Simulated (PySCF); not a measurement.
# GeH2Cl (SMILES [Cl][GeH2]) at 4 levels

We compute a comparison of 4 runs (U-wB97X-V/STO-3G, UM06-2X/STO-3G, UPBE/STO-3G, NEVPT2(3,3)/STO-3G) of GeH2Cl. Input form: a Python script.

Program for the calculation: PySCF 2.14.0.

2 further runs of the same task are left out: 2 set aside as unsound or not needed.

**1. The system as given**

The species is GeH2Cl (4 atoms), meant as a doublet with charge 0. SMILES: `[Cl][GeH2]`. The Ge2–H3 distance was set to 1.855 Å, away from the relaxed value.

Bond lengths: Cl1–Ge2 2.156 Å, Ge2–H4 1.546 Å. Angles: Cl1–Ge2–H4 106.8°. A long bond or contact: Ge2–H3 1.855 Å.

**2. A single-point energy at U-wB97X-V/STO-3G (run 1)**

mol.xyz

```xyz
4
ClGeH2
Cl    -1.556099     0.163044     1.268052
Ge     0.113501    -0.593256     0.132952
H      0.072700     0.259600    -1.514200
H      1.390201    -0.255856     0.936852
```

input.py

```python
from pyscf import gto, dft

mol = gto.Mole()
mol.atom = 'mol.xyz'
mol.max_memory = 1860
mol.spin = 1
mol.verbose = 4
mol.basis = 'sto-3g'
mol.build()

myscf = dft.UKS(mol, xc='wb97x-v')
myscf.nlcgrids.level = 1
myscf.conv_tol = 1e-10
myscf.grids.level = 5
myscf.kernel()
if not myscf.converged:
    myscf = myscf.newton().run(myscf.mo_coeff, myscf.mo_occ)

e_final = myscf.e_tot
print(f'total energy: {e_final:.8f} hartree')
```

The run is started by

```console
$ OMP_NUM_THREADS=1 python input.py
```

Output:

```text
PySCF version 2.14.0

[INPUT] num. atoms = 4
[INPUT] num. electrons = 51
[INPUT] charge = 0
[INPUT] spin (= nelec alpha-beta = 2S) = 1
[INPUT] symmetry False subgroup None
[INPUT] Mole.unit = angstrom
[INPUT] Symbol           X                Y                Z      unit          X                Y                Z       unit  Magmom
[INPUT]  1 Cl    -1.556099000000   0.163044000000   1.268052000000 AA   -2.940600932710   0.308108506254   2.396270991707 Bohr   0.0
[INPUT]  2 Ge     0.113501000000  -0.593256000000   0.132952000000 AA    0.214485804864  -1.121091361755   0.251242867713 Bohr   0.0
[INPUT]  3 H      0.072700000000   0.259600000000  -1.514200000000 AA    0.137383089256   0.490572901937  -2.861423297816 Bohr   0.0
[INPUT]  4 H      1.390201000000  -0.255856000000   0.936852000000 AA    2.627099148096  -0.483497767327   1.770393699251 Bohr   0.0

nuclear repulsion = 159.58727512837
number of shells = 15
number of NR pGTOs = 87
number of NR cGTOs = 29
basis = sto-3g
ecp = {}

[... 45 lines left out ...]
WARN: HOMO -0.372378580579527 >= LUMO -0.372378580579528
[... 62 lines left out ...]
converged SCF energy = -2509.18587840601  <S^2> = 0.75105232  2S+1 = 2.001052
total energy: -2509.18587841 hartree
```

It took 24 s on 1 thread of Intel Xeon 6975P-C (Granite Rapids), shared host; peak memory 0.24 GiB.

**3. A single-point energy at UM06-2X/STO-3G (run 2)**

input.xyz

```xyz
4

Cl    -1.556099     0.163044     1.268052
Ge     0.113501    -0.593256     0.132952
H      0.072700     0.259600    -1.514200
H      1.390201    -0.255856     0.936852
```

run.py

```python
from pyscf import gto, dft

mol = gto.M(
    atom='input.xyz',
    verbose=3,
    spin=1,
    max_memory=1860,
    basis='sto-3g',
)

myscf = dft.UKS(mol)
myscf.xc = 'm06-2x'
myscf.grids.level = 5
myscf.conv_tol = 1e-10
myscf.kernel()
if not myscf.converged:
    myscf = myscf.newton().run(myscf.mo_coeff, myscf.mo_occ)

energy = myscf.e_tot
print('E = %.10f Eh' % energy)
```

The run is started by

```console
$ OMP_NUM_THREADS=1 python run.py
```

Output:

```text
WARN: HOMO -0.385866003066397 >= LUMO -0.385866003066395

converged SCF energy = -2509.37713941123  <S^2> = 0.7512954  2S+1 = 2.001295
E = -2509.3771394112 Eh
```

Wall time 9 s (1 thread of Intel Xeon 6975P-C (Granite Rapids), shared host); peak memory 0.25 GiB.

Run 3 isn't shown in full; the table further down has it.

**4. A single-point energy at NEVPT2(3,3)/STO-3G (run 4)**

input.py

```python
import numpy
from pyscf import gto, scf, mp, mcscf, mrpt

molecule = gto.Mole()
molecule.atom = '''
Cl    -2.940601     0.308109     2.396271
Ge     0.214486    -1.121091     0.251243
H      0.137383     0.490573    -2.861423
H      2.627099    -0.483498     1.770394
'''
molecule.unit = 'bohr'
molecule.spin = 1
molecule.verbose = 4
molecule.max_memory = 1860
molecule.basis = 'sto-3g'
molecule.build()

hf = molecule.ROHF()
hf.conv_tol = 1e-10
hf.kernel()
if not hf.converged:
    hf = hf.newton().run(hf.mo_coeff, hf.mo_occ)

pt = mp.MP2(scf.addons.convert_to_uhf(hf)).run()
noons, natorbs = mcscf.addons.make_natural_orbitals(pt)
print('natural occupations', numpy.round(noons[:40], 4))
cas = mcscf.CASSCF(hf, 3, 3)
cas.fix_spin_(ss=0.75)
cas.natorb = True
cas.kernel(natorbs)
e_pt2 = mrpt.NEVPT(cas).kernel()
e_tot = cas.e_tot + e_pt2
print('Final energy', e_tot)
```

The run is started by

```console
$ OMP_NUM_THREADS=1 python input.py
```

Output:

```text
PySCF version 2.14.0

[INPUT] num. atoms = 4
[INPUT] num. electrons = 51
[INPUT] charge = 0
[INPUT] spin (= nelec alpha-beta = 2S) = 1
[INPUT] symmetry False subgroup None
[INPUT] Mole.unit = bohr
[INPUT] Symbol           X                Y                Z      unit          X                Y                Z       unit  Magmom
[INPUT]  1 Cl    -1.556099035609   0.163044261279   1.268052004388 AA   -2.940601000000   0.308109000000   2.396271000000 Bohr   0.0
[INPUT]  2 Ge     0.113501103261  -0.593255808568   0.132952070003 AA    0.214486000000  -1.121091000000   0.251243000000 Bohr   0.0
[INPUT]  3 H      0.072699952768   0.259600051893  -1.514199842402 AA    0.137383000000   0.490573000000  -2.861423000000 Bohr   0.0
[INPUT]  4 H      1.390200921631  -0.255856123125   0.936852159150 AA    2.627099000000  -0.483498000000   1.770394000000 Bohr   0.0

nuclear repulsion = 159.587271121231
number of shells = 15
number of NR pGTOs = 87
number of NR cGTOs = 29
basis = sto-3g
ecp = {}

[... 37 lines left out ...]
converged SCF energy = -2507.46216875749
[... 33 lines left out ...]
sorting_mo_energy = False
[... 24 lines left out ...]
1-step CASSCF converged in   5 macro ( 40 JK  13 micro) steps
[... 2 lines left out ...]
Natural orbital (expansion on meta-Lowdin AOs) in CAS space
[... 12 lines left out ...]
CASSCF energy = -2507.48849041043
[... 2 lines left out ...]
******** <class 'pyscf.mrpt.nevpt2.NEVPT'> ********
NEVPT2 (2e+1e, 3o), ncore = 24, nvir = 2
root = 0
Natural occ [1.94129703 1.0006163  0.05808667]
Natural orbital (expansion on meta-Lowdin AOs) in CAS space
               #1        #2        #3
0 Cl 1s          0.00006  -0.00008  -0.00006
0 Cl 2s         -0.00083   0.00123   0.00090
0 Cl 3s          0.02048  -0.02540  -0.01753
[... 25 lines of this table left out ...]
3 H 1s           0.15435  -0.17149  -0.07731
<CAS-nat-orb|mo-hf>  25     22       0.43862247
<CAS-nat-orb|mo-hf>  25     23      -0.53806856
<CAS-nat-orb|mo-hf>  25     25      -0.62422788
<CAS-nat-orb|mo-hf>  26     26      -0.99995274
<CAS-nat-orb|mo-hf>  27     27       0.61666113
<CAS-nat-orb|mo-hf>  27     28      -0.78119198
Sr    (-1)',   E = -0.00012432541368
Si    (+1)',   E = -0.00024418180724
Sijrs (0)  ,   E = -0.01352077301798
Sijr  (+1) ,   E = -0.00458926948128
Srsi  (-1) ,   E = -0.00218516687418
Srs   (-2) ,   E = -0.00063253085245
Sij   (+2) ,   E = -0.00054459394744
Sir   (0)' ,   E = -0.00197848381879
Nevpt2 Energy = -0.023819325213038
Final energy -2507.5123097356463
```

It took 0.89 s on 1 thread of Intel Xeon 6975P-C (Granite Rapids), shared host; peak memory 0.12 GiB.

**5. All runs side by side**

```
run               level  nlc grid  integration grid   energy (Eh)  dipole moment (D) of the reference  HOMO energy (eV)  LUMO energy (eV)  wall time
  1    U-wB97X-V/STO-3G         1                 5  -2509.185878                                2.63             -6.71              1.36       24 s
  2      UM06-2X/STO-3G         –                 5  -2509.377139                                2.70             -5.45              0.50        9 s
  3         UPBE/STO-3G         –                 5  -2508.794634                                2.07             -2.87             -1.84      5.7 s
  4  NEVPT2(3,3)/STO-3G         –                 –  -2507.512310                                3.14                 –                 –     0.89 s
```

**6. What came out**

| quantity | value |
| --- | --- |
| run 4: total energy | -2507.51231 Eh |
| run 4: dipole moment (Hartree–Fock density) | 3.14 D |

**Reading.** Over runs 1, 2, 3 the dipole moment (its size) runs from 2.07 D (UPBE/STO-3G) to 2.70 D (UM06-2X/STO-3G). Totals of different functionals can't be ranked against each other. In runs 1, 2, 3, 4 the basis is minimal, so the values are rough. All runs together took 40 s, the longest 24 s.
